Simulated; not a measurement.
# Hf3N2: the cost of one run

Method: DFT PBE, scalar-relativistic, plane waves, PAW.

### 1 The starting structure

Symmetry: R-3m, No. 166, trigonal system. The conventional cell has a = 3.199 Å, b = 3.199 Å, c = 23.265 Å, α = 90.00°, β = 90.00°, γ = 120.00°. Hf (site symmetry 3m) is surrounded by 3 N at 2.29 Å. Around Hf (site symmetry -3m) lie 6 N at 2.24 Å. N (site symmetry 3m) is surrounded by 6 Hf at 2.24 to 2.29 Å.

As a file:

```
CELL_PARAMETERS angstrom
6.39770 0.00000 0.00000
-1.59943 -0.92343 -7.75484
-1.59943 8.31086 0.00000
ATOMIC_POSITIONS crystal
Hf 0.35049 0.66174 0.74019
Hf 0.01715 0.66174 0.40686
Hf 0.68382 0.66174 0.07353
Hf 0.85048 0.66174 0.74019
Hf 0.51715 0.66174 0.40686
Hf 0.18382 0.66174 0.07353
Hf 0.81618 0.33826 0.92647
Hf 0.48285 0.33826 0.59314
Hf 0.14951 0.33826 0.25981
Hf 0.31618 0.33826 0.92647
Hf 0.98285 0.33826 0.59314
Hf 0.64952 0.33826 0.25981
Hf 0.00000 0.00000 0.00000
Hf 0.66667 0.00000 0.66667
Hf 0.33333 0.00000 0.33333
Hf 0.50000 0.00000 0.00000
Hf 0.16667 0.00000 0.66667
Hf 0.83333 0.00000 0.33333
N 0.49007 0.16425 0.79603
N 0.15674 0.16425 0.46269
N 0.82340 0.16425 0.12936
N 0.99007 0.16425 0.79603
N 0.65674 0.16425 0.46269
N 0.32340 0.16425 0.12936
N 0.67660 0.83575 0.87064
N 0.34326 0.83575 0.53730
N 0.00993 0.83575 0.20397
N 0.17660 0.83575 0.87064
N 0.84326 0.83575 0.53730
N 0.50993 0.83575 0.20397
```

The runs take a perfect supercell of 30 atoms; the defect goes to fractional position (0.350, 0.662, 0.740).

### 2 The perfect supercell

Input file input.yaml:

```yaml
crystal:
  lattice:
    - [6.397704, 0.0, 0.0]
    - [-1.599426, -0.923429, -7.754843]
    - [-1.599426, 8.310861, -1.0e-06]
  atoms:
    - { symbol: Hf, position: [0.350485, 0.661745, 0.740194] }
    - { symbol: Hf, position: [0.017151, 0.661743, 0.40686] }
    - { symbol: Hf, position: [0.683818, 0.661744, 0.073527] }
    - { symbol: Hf, position: [0.850485, 0.661745, 0.740194] }
    - { symbol: Hf, position: [0.517151, 0.661743, 0.40686] }
    - { symbol: Hf, position: [0.183818, 0.661744, 0.073527] }
    - { symbol: Hf, position: [0.816182, 0.338256, 0.926473] }
    - { symbol: Hf, position: [0.482849, 0.338257, 0.59314] }
    - { symbol: Hf, position: [0.149515, 0.338255, 0.259806] }
    - { symbol: Hf, position: [0.316182, 0.338256, 0.926473] }
    - { symbol: Hf, position: [0.982849, 0.338257, 0.59314] }
    - { symbol: Hf, position: [0.649515, 0.338255, 0.259806] }
    - { symbol: Hf, position: [0.0, 0.0, 0.0] }
    - { symbol: Hf, position: [0.666667, 1.0e-06, 0.666667] }
    - { symbol: Hf, position: [0.333333, 0.999999, 0.333333] }
    - { symbol: Hf, position: [0.5, 0.0, 0.0] }
    - { symbol: Hf, position: [0.166667, 1.0e-06, 0.666667] }
    - { symbol: Hf, position: [0.833333, 0.999999, 0.333333] }
    - { symbol: "N", position: [0.49007, 0.164252, 0.796028] }
    - { symbol: "N", position: [0.156737, 0.164253, 0.462695] }
    - { symbol: "N", position: [0.823403, 0.164251, 0.129361] }
    - { symbol: "N", position: [0.99007, 0.164252, 0.796028] }
    - { symbol: "N", position: [0.656737, 0.164253, 0.462695] }
    - { symbol: "N", position: [0.323403, 0.164251, 0.129361] }
    - { symbol: "N", position: [0.676597, 0.835749, 0.870639] }
    - { symbol: "N", position: [0.343263, 0.835747, 0.537305] }
    - { symbol: "N", position: [0.00993, 0.835748, 0.203972] }
    - { symbol: "N", position: [0.176597, 0.835749, 0.870639] }
    - { symbol: "N", position: [0.843263, 0.835747, 0.537305] }
    - { symbol: "N", position: [0.50993, 0.835748, 0.203972] }
basis:
  ecutwfc: 420
  fft_grid_basis: typed
kpoints:
  mp_grid: { grid: [2, 2, 2] }
hamiltonian:
  xc: pbe
  pseudopotentials: { kind: paw }
scf:
  occupations: { method: gaussian, width: 0.05 }
output:
  forces: true
  stress: false
  eigenvalues: true
  bader: false
  write_density: true
  volumetric_format: npy
```

On the command line:

```bash
dft run input.yaml --threads 4 --pin off --max-ram 10240MiB --backend cpu --events-out ev --progress --plain --runs-dir out
```

Q: Estimate wall time and peak memory on 4 threads of Arm Neoverse N1, shared host.

About 42 s, with a peak of 2.7 GiB.
